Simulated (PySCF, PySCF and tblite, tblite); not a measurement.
**C₁₀H₁₄: conformers and averaged spectra**

Aim: find the conformers of C₁₀H₁₄ (`CCCCc1ccccc1`), weigh them, and average their properties.

Programs: PySCF 2.14.0 with density-fitted response routines of our own, and tblite 0.8.0. All values are computed, except where a source is named. Atoms count from 0 throughout.

## Step 1: The starting structure

24 atoms, charge 0, multiplicity 1; geometry from: MMFF94s geometry.

Bonds of the start (Å): C0–C1 1.54, C0–H10 1.10, C0–H11 1.09, C0–H12 1.08, C1–C2 1.52, C1–H13 1.09, C1–H14 1.08, C2–C3 1.55, C2–H15 1.11, C2–H16 1.10, C3–C4 1.52, C3–H17 1.09, C3–H18 1.08, C4–C5 1.40, C4–C9 1.40, C5–C6 1.39, C5–H19 1.10, C6–C7 1.39, C6–H20 1.10, C7–C8 1.40, C7–H21 1.09, C8–C9 1.39, C8–H22 1.07, C9–H23 1.09.

## Step 2: GFN2-xTB relaxation, conformer 1

The job: settings as JSON, then the geometry in Å.

```
{"job": {"xc": "GFN2-xTB", "basis": "xTB", "kind": "relax"}, "charge": 0, "multiplicity": 1}
C      3.247800    -0.647300     1.082800
C      2.012300    -0.436800     0.191500
C      1.492200     0.985600     0.312100
C      0.303200     1.269100    -0.640500
C     -0.952100     0.503300    -0.264500
C     -1.707600     0.868300     0.851200
C     -2.859700     0.168900     1.186500
C     -3.272100    -0.902400     0.409800
C     -2.534100    -1.280700    -0.715000
C     -1.385200    -0.576300    -1.049700
H      2.995300    -0.461900     2.133800
H      3.601000    -1.675400     0.995600
H      4.045100     0.032200     0.802900
H      1.249600    -1.160300     0.496400
H      2.281400    -0.653300    -0.836600
H      1.196100     1.200400     1.359500
H      2.290700     1.691900     0.058700
H      0.070900     2.328900    -0.614600
H      0.595800     1.041600    -1.659900
H     -1.384200     1.706300     1.481400
H     -3.439500     0.462300     2.069500
H     -4.180600    -1.451800     0.669400
H     -2.857600    -2.106700    -1.315800
H     -0.820500    -0.886100    -1.931800
```

Launch:

```sh
$ OMP_NUM_THREADS=1 python ens_run.py task.json out
```

This one command runs the whole study; its stages follow in the order run.

Output:

```text
step      E/eV     max force
  0    -776.66396    0.880
  1    -776.69751    0.303
  2    -776.70789    0.203
  3    -776.71642    0.164
  4    -776.71899    0.087
  5    -776.72015    0.071
  6    -776.72122    0.067
  7    -776.72212    0.053
  8    -776.72264    0.045
  9    -776.72297    0.044
 10    -776.72328    0.040
 11    -776.72328    0.040
 12    -776.72344    0.034
 13    -776.72365    0.026
 14    -776.72378    0.031
 15    -776.72399    0.032
 16    -776.72417    0.034
 17    -776.72442    0.038
 18    -776.72471    0.046
 19    -776.72501    0.040
 20    -776.72527    0.033
 21    -776.72551    0.035
 22    -776.72576    0.035
 23    -776.72597    0.032
 24    -776.72611    0.027
 25    -776.72621    0.021
 26    -776.72631    0.023
 27    -776.72644    0.031
 28    -776.72658    0.028
 29    -776.72671    0.021
 30    -776.72683    0.030
 31    -776.72698    0.031
 32    -776.72717    0.038
 33    -776.72737    0.034
 34    -776.72755    0.026
 35    -776.72771    0.037
 36    -776.72790    0.039
 37    -776.72812    0.037
 38    -776.72839    0.040
 39    -776.72872    0.039
 40    -776.72909    0.041
 41    -776.72943    0.041
 42    -776.72970    0.030
 43    -776.72990    0.028
 44    -776.73010    0.035
 45    -776.73033    0.038
 46    -776.73053    0.032
 47    -776.73067    0.022
 48    -776.73077    0.022
 49    -776.73089    0.026
 50    -776.73104    0.031
 51    -776.73118    0.026
 52    -776.73128    0.019
 53    -776.73136    0.016
 54    -776.73144    0.020
 55    -776.73156    0.024
 56    -776.73167    0.023
 57    -776.73174    0.019
 58    -776.73180    0.014
 59    -776.73186    0.017
 60    -776.73195    0.027
 61    -776.73205    0.026
 62    -776.73213    0.017
 63    -776.73218    0.016
 64    -776.73222    0.013
 65    -776.73226    0.018
 66    -776.73229    0.014
 67    -776.73232    0.012
 68    -776.73234    0.011
 69    -776.73236    0.011
 70    -776.73238    0.012
 71    -776.73240    0.010
 72    -776.73242    0.012
 73    -776.73244    0.009
 74    -776.73246    0.009
 75    -776.73248    0.010
 76    -776.73249    0.008
 77    -776.73250    0.007
 78    -776.73251    0.006
 79    -776.73251    0.005
 80    -776.73252    0.005
 81    -776.73253    0.005
 82    -776.73253    0.006
 83    -776.73254    0.005
 84    -776.73255    0.006
 85    -776.73255    0.005
 86    -776.73255    0.003
```

Run time: 0.67 s. Hardware: 1 thread of Arm Neoverse V1, shared host.

The energy fell by 0.069 eV, and the atoms moved 0.12 Å (root mean square).

## Step 3: GFN2-xTB relaxation, conformer 2

The job: settings as JSON, then the geometry in Å.

```
{"job": {"xc": "GFN2-xTB", "basis": "xTB", "kind": "relax"}, "charge": 0, "multiplicity": 1}
C     -3.747200     0.455600     0.821900
C     -2.749100    -0.251500    -0.068800
C     -1.300600     0.084800     0.344900
C     -0.297500    -0.626100    -0.558000
C      1.121400    -0.302500    -0.155200
C      1.771700     0.796600    -0.739600
C      3.085100     1.117700    -0.370000
C      3.754200     0.345600     0.588500
C      3.108900    -0.752500     1.167500
C      1.792000    -1.069200     0.801300
H     -3.648600     1.543100     0.743700
H     -4.778200     0.194700     0.520500
H     -3.636300     0.175500     1.882600
H     -2.912400     0.024400    -1.107100
H     -2.905600    -1.329500     0.018600
H     -1.162900     1.174500     0.285200
H     -1.144900    -0.183300     1.394500
H     -0.446500    -1.724800    -0.488600
H     -0.459900    -0.363000    -1.595300
H      1.274800     1.414300    -1.470300
H      3.581400     1.973200    -0.814000
H      4.764800     0.591400     0.874100
H      3.625600    -1.343400     1.922600
H      1.298000    -1.925800     1.262200
```

Output:

```text
step      E/eV     max force
  0    -776.63974    1.060
  1    -776.69296    0.402
  2    -776.70745    0.281
  3    -776.71849    0.142
  4    -776.72059    0.110
  5    -776.72195    0.068
  6    -776.72263    0.056
  7    -776.72318    0.043
  8    -776.72347    0.036
  9    -776.72347    0.036
 10    -776.72357    0.021
 11    -776.72371    0.029
 12    -776.72377    0.028
 13    -776.72392    0.030
 14    -776.72401    0.024
 15    -776.72409    0.018
 16    -776.72416    0.022
 17    -776.72422    0.020
 18    -776.72427    0.013
 19    -776.72430    0.012
 20    -776.72433    0.014
 21    -776.72437    0.022
 22    -776.72442    0.024
 23    -776.72448    0.019
 24    -776.72454    0.017
 25    -776.72459    0.014
 26    -776.72463    0.013
 27    -776.72466    0.011
 28    -776.72469    0.013
 29    -776.72474    0.017
 30    -776.72480    0.020
 31    -776.72487    0.017
 32    -776.72493    0.018
 33    -776.72499    0.016
 34    -776.72507    0.023
 35    -776.72516    0.031
 36    -776.72527    0.029
 37    -776.72536    0.020
 38    -776.72546    0.019
 39    -776.72553    0.019
 40    -776.72558    0.019
 41    -776.72562    0.014
 42    -776.72564    0.012
 43    -776.72567    0.012
 44    -776.72570    0.011
 45    -776.72573    0.010
 46    -776.72574    0.010
 47    -776.72575    0.008
 48    -776.72577    0.006
 49    -776.72577    0.005
 50    -776.72578    0.004
```

Wall time 0.41 s (1 thread of Arm Neoverse V1, shared host).

Gain 0.086 eV; displacement 0.05 Å root mean square.

## Step 4: GFN2-xTB relaxation, conformer 3

The job: settings as JSON, then the geometry in Å.

```
{"job": {"xc": "GFN2-xTB", "basis": "xTB", "kind": "relax"}, "charge": 0, "multiplicity": 1}
C      3.538600     0.223300     0.295800
C      2.652900    -0.744700    -0.488300
C      1.198200    -0.330600    -0.550900
C      0.488000    -0.321700     0.798600
C     -0.982600    -0.017400     0.682600
C     -1.922800    -1.047700     0.521300
C     -3.275000    -0.751600     0.382100
C     -3.702900     0.574600     0.397100
C     -2.780200     1.600100     0.537100
C     -1.431200     1.311800     0.678700
H      4.577000    -0.079000     0.231600
H      3.441200     1.235500    -0.108500
H      3.252400     0.255400     1.365800
H      2.741400    -1.747000    -0.032600
H      3.045600    -0.820900    -1.497800
H      1.113600     0.668500    -1.000600
H      0.671000    -1.014100    -1.228500
H      0.609700    -1.310800     1.293400
H      0.946800     0.407500     1.486700
H     -1.588600    -2.083500     0.518100
H     -3.998400    -1.554600     0.275300
H     -4.767300     0.799300     0.286100
H     -3.115800     2.644400     0.551100
H     -0.723200     2.122600     0.780000
```

Output:

```text
step      E/eV     max force
  0    -776.64118    1.030
  1    -776.68099    0.306
  2    -776.68990    0.197
  3    -776.69646    0.146
  4    -776.69831    0.093
  5    -776.69941    0.065
  6    -776.70003    0.065
  7    -776.70058    0.043
  8    -776.70091    0.039
  9    -776.70091    0.039
 10    -776.70104    0.023
 11    -776.70127    0.036
 12    -776.70138    0.036
 13    -776.70165    0.041
 14    -776.70184    0.036
 15    -776.70207    0.028
 16    -776.70229    0.034
 17    -776.70250    0.032
 18    -776.70265    0.025
 19    -776.70274    0.019
 20    -776.70280    0.017
 21    -776.70286    0.017
 22    -776.70292    0.021
 23    -776.70298    0.017
 24    -776.70305    0.019
 25    -776.70310    0.016
 26    -776.70314    0.013
 27    -776.70317    0.011
 28    -776.70320    0.014
 29    -776.70323    0.014
 30    -776.70327    0.013
 31    -776.70330    0.012
 32    -776.70334    0.014
 33    -776.70337    0.017
 34    -776.70341    0.017
 35    -776.70346    0.016
 36    -776.70350    0.017
 37    -776.70354    0.017
 38    -776.70358    0.014
 39    -776.70360    0.015
 40    -776.70363    0.016
 41    -776.70367    0.016
 42    -776.70371    0.014
 43    -776.70375    0.015
 44    -776.70380    0.017
 45    -776.70385    0.017
 46    -776.70388    0.013
 47    -776.70391    0.012
 48    -776.70394    0.013
 49    -776.70396    0.013
 50    -776.70398    0.009
 51    -776.70399    0.005
 52    -776.70400    0.005
 53    -776.70400    0.005
 54    -776.70401    0.005
 55    -776.70401    0.004
 56    -776.70402    0.004
 57    -776.70402    0.005
 58    -776.70403    0.006
 59    -776.70403    0.005
 60    -776.70404    0.005
 61    -776.70404    0.005
 62    -776.70405    0.005
 63    -776.70405    0.004
```

It took 0.48 s on 1 thread of Arm Neoverse V1, shared host.

The energy fell by 0.063 eV, and the atoms moved 0.04 Å (root mean square).

## Step 5: GFN2-xTB relaxation, conformer 4

The job: settings as JSON, then the geometry in Å.

```
{"job": {"xc": "GFN2-xTB", "basis": "xTB", "kind": "relax"}, "charge": 0, "multiplicity": 1}
C      2.753200     1.056400     0.330500
C      2.010700    -0.160600     0.853100
C      1.576300    -1.138500    -0.231900
C      0.540900    -0.564100    -1.235200
C     -0.786600    -0.222300    -0.592600
C     -1.176400     1.117400    -0.452900
C     -2.396600     1.444200     0.130600
C     -3.243500     0.434800     0.577700
C     -2.872600    -0.908000     0.428900
C     -1.656300    -1.230300    -0.151900
H      3.120500     1.659000     1.162200
H      3.592900     0.766200    -0.289800
H      2.078100     1.697800    -0.252200
H      1.163600     0.151000     1.465900
H      2.688300    -0.693700     1.541200
H      2.447200    -1.460100    -0.787000
H      1.161300    -2.030800     0.247300
H      0.955400     0.291900    -1.750600
H      0.357900    -1.316700    -2.003100
H     -0.512900     1.921500    -0.779800
H     -2.689800     2.489000     0.251500
H     -4.204700     0.684900     1.029700
H     -3.535700    -1.686500     0.781500
H     -1.382900    -2.282600    -0.265400
```

Output:

```text
step      E/eV     max force
  0    -776.63524    0.668
  1    -776.66543    0.320
  2    -776.67799    0.251
  3    -776.68883    0.155
  4    -776.69117    0.095
  5    -776.69282    0.078
  6    -776.69415    0.082
  7    -776.69517    0.062
  8    -776.69582    0.060
  9    -776.69633    0.052
 10    -776.69678    0.045
 11    -776.69723    0.047
 12    -776.69769    0.056
 13    -776.69815    0.055
 14    -776.69864    0.056
 15    -776.69919    0.061
 16    -776.69983    0.062
 17    -776.70046    0.052
 18    -776.70095    0.044
 19    -776.70130    0.043
 20    -776.70160    0.043
 21    -776.70195    0.052
 22    -776.70236    0.051
 23    -776.70273    0.039
 24    -776.70273    0.039
 25    -776.70288    0.027
 26    -776.70307    0.022
 27    -776.70314    0.021
 28    -776.70328    0.020
 29    -776.70338    0.021
 30    -776.70350    0.027
 31    -776.70363    0.027
 32    -776.70377    0.032
 33    -776.70393    0.033
 34    -776.70411    0.030
 35    -776.70430    0.029
 36    -776.70447    0.029
 37    -776.70464    0.025
 38    -776.70481    0.026
 39    -776.70502    0.036
 40    -776.70527    0.051
 41    -776.70551    0.052
 42    -776.70574    0.040
 43    -776.70596    0.032
 44    -776.70620    0.034
 45    -776.70647    0.036
 46    -776.70673    0.036
 47    -776.70694    0.038
 48    -776.70711    0.036
 49    -776.70725    0.030
 50    -776.70737    0.020
 51    -776.70748    0.023
 52    -776.70758    0.023
 53    -776.70767    0.020
 54    -776.70778    0.020
 55    -776.70789    0.024
 56    -776.70801    0.022
 57    -776.70811    0.024
 58    -776.70820    0.021
 59    -776.70830    0.018
 60    -776.70839    0.018
 61    -776.70845    0.016
 62    -776.70849    0.013
 63    -776.70854    0.015
 64    -776.70859    0.016
 65    -776.70865    0.016
 66    -776.70870    0.013
 67    -776.70874    0.013
 68    -776.70877    0.015
 69    -776.70880    0.011
 70    -776.70882    0.010
 71    -776.70884    0.010
 72    -776.70885    0.009
 73    -776.70887    0.009
 74    -776.70889    0.010
 75    -776.70891    0.010
 76    -776.70893    0.010
 77    -776.70895    0.010
 78    -776.70897    0.010
 79    -776.70899    0.009
 80    -776.70902    0.012
 81    -776.70905    0.013
 82    -776.70908    0.010
 83    -776.70911    0.011
 84    -776.70913    0.009
 85    -776.70915    0.009
 86    -776.70917    0.008
 87    -776.70918    0.008
 88    -776.70920    0.007
 89    -776.70921    0.006
 90    -776.70922    0.006
 91    -776.70923    0.006
 92    -776.70924    0.008
 93    -776.70925    0.009
 94    -776.70926    0.007
 95    -776.70926    0.006
 96    -776.70927    0.006
 97    -776.70928    0.006
 98    -776.70928    0.005
 99    -776.70929    0.004
100    -776.70929    0.004
```

Run time: 0.77 s. Hardware: 1 thread of Arm Neoverse V1, shared host.

Relaxing gained 0.074 eV and moved the atoms by 0.11 Å on average (rms).

## Step 6: GFN2-xTB relaxation, conformer 5

The job: settings as JSON, then the geometry in Å.

```
{"job": {"xc": "GFN2-xTB", "basis": "xTB", "kind": "relax"}, "charge": 0, "multiplicity": 1}
C     -1.996700    -1.037700     0.643900
C     -2.470900    -0.049100    -0.430400
C     -1.431500     0.200100    -1.526700
C     -0.300400     1.165600    -1.160900
C      0.775100     0.576000    -0.261400
C      1.519500    -0.534500    -0.683400
C      2.529600    -1.053200     0.132300
C      2.808900    -0.463800     1.373300
C      2.080500     0.641600     1.785300
C      1.066500     1.167100     0.972700
H     -1.226700    -0.611500     1.275800
H     -2.847800    -1.298700     1.300500
H     -1.634000    -1.958000     0.206200
H     -2.760300     0.889900     0.046200
H     -3.371500    -0.460100    -0.885200
H     -1.058700    -0.746200    -1.903100
H     -1.982100     0.674800    -2.359300
H      0.189400     1.492200    -2.074500
H     -0.723300     2.063700    -0.687500
H      1.337800    -0.998200    -1.638200
H      3.096400    -1.914400    -0.187900
H      3.583900    -0.872600     2.005500
H      2.296900     1.115200     2.756400
H      0.507900     2.031500     1.308000
```

Output:

```text
step      E/eV     max force
  0    -776.59369    0.955
  1    -776.63796    0.352
  2    -776.64880    0.257
  3    -776.65835    0.111
  4    -776.66031    0.094
  5    -776.66206    0.064
  6    -776.66307    0.084
  7    -776.66427    0.086
  8    -776.66529    0.078
  9    -776.66617    0.072
 10    -776.66693    0.064
 11    -776.66778    0.065
 12    -776.66868    0.077
 13    -776.66951    0.076
 14    -776.67025    0.061
 15    -776.67104    0.065
 16    -776.67199    0.075
 17    -776.67300    0.076
 18    -776.67384    0.059
 19    -776.67441    0.059
 20    -776.67485    0.054
 21    -776.67528    0.047
 22    -776.67574    0.048
 23    -776.67620    0.049
 24    -776.67660    0.048
 25    -776.67691    0.042
 26    -776.67715    0.037
 27    -776.67715    0.037
 28    -776.67726    0.025
 29    -776.67752    0.023
 30    -776.67761    0.024
 31    -776.67788    0.027
 32    -776.67805    0.034
 33    -776.67825    0.027
 34    -776.67846    0.036
 35    -776.67873    0.039
 36    -776.67900    0.036
 37    -776.67921    0.035
 38    -776.67938    0.034
 39    -776.67954    0.036
 40    -776.67973    0.035
 41    -776.67991    0.025
 42    -776.68006    0.030
 43    -776.68018    0.026
 44    -776.68029    0.027
 45    -776.68041    0.023
 46    -776.68051    0.028
 47    -776.68060    0.029
 48    -776.68071    0.026
 49    -776.68085    0.033
 50    -776.68101    0.029
 51    -776.68118    0.028
 52    -776.68137    0.029
 53    -776.68162    0.034
 54    -776.68188    0.038
 55    -776.68210    0.029
 56    -776.68225    0.022
 57    -776.68240    0.026
 58    -776.68254    0.028
 59    -776.68266    0.023
 60    -776.68273    0.016
 61    -776.68278    0.017
 62    -776.68283    0.016
 63    -776.68289    0.020
 64    -776.68296    0.019
 65    -776.68302    0.017
 66    -776.68308    0.016
 67    -776.68314    0.015
 68    -776.68319    0.015
 69    -776.68324    0.014
 70    -776.68329    0.014
 71    -776.68334    0.013
 72    -776.68339    0.016
 73    -776.68343    0.015
 74    -776.68346    0.016
 75    -776.68350    0.015
 76    -776.68354    0.018
 77    -776.68358    0.019
 78    -776.68362    0.015
 79    -776.68367    0.017
 80    -776.68374    0.019
 81    -776.68382    0.021
 82    -776.68389    0.025
 83    -776.68395    0.022
 84    -776.68399    0.016
 85    -776.68404    0.018
 86    -776.68409    0.015
 87    -776.68412    0.015
 88    -776.68413    0.012
 89    -776.68415    0.011
 90    -776.68418    0.012
 91    -776.68420    0.013
 92    -776.68422    0.010
 93    -776.68424    0.011
 94    -776.68426    0.010
 95    -776.68428    0.010
 96    -776.68430    0.010
 97    -776.68431    0.009
 98    -776.68432    0.008
 99    -776.68433    0.007
100    -776.68434    0.009
101    -776.68435    0.008
102    -776.68436    0.006
103    -776.68437    0.008
104    -776.68438    0.009
105    -776.68440    0.010
106    -776.68441    0.011
107    -776.68443    0.010
108    -776.68446    0.012
109    -776.68449    0.012
110    -776.68453    0.014
111    -776.68456    0.015
112    -776.68460    0.012
113    -776.68463    0.011
114    -776.68466    0.010
115    -776.68468    0.008
116    -776.68469    0.008
117    -776.68471    0.009
118    -776.68472    0.008
119    -776.68473    0.006
120    -776.68475    0.008
121    -776.68477    0.010
122    -776.68479    0.009
123    -776.68482    0.011
124    -776.68484    0.011
125    -776.68487    0.011
126    -776.68490    0.012
127    -776.68492    0.011
128    -776.68495    0.012
129    -776.68500    0.014
130    -776.68506    0.016
131    -776.68514    0.019
132    -776.68521    0.019
133    -776.68526    0.017
134    -776.68530    0.017
135    -776.68533    0.018
136    -776.68538    0.015
137    -776.68541    0.010
138    -776.68544    0.010
139    -776.68545    0.010
140    -776.68547    0.010
141    -776.68549    0.007
142    -776.68550    0.006
143    -776.68551    0.007
144    -776.68553    0.008
145    -776.68555    0.008
146    -776.68557    0.009
147    -776.68558    0.005
148    -776.68558    0.004
149    -776.68559    0.004
150    -776.68559    0.005
151    -776.68559    0.004
```

Wall time 1.2 s (1 thread of Arm Neoverse V1, shared host).

Gain 0.092 eV; displacement 0.18 Å root mean square.

[end of part 1 of 3]
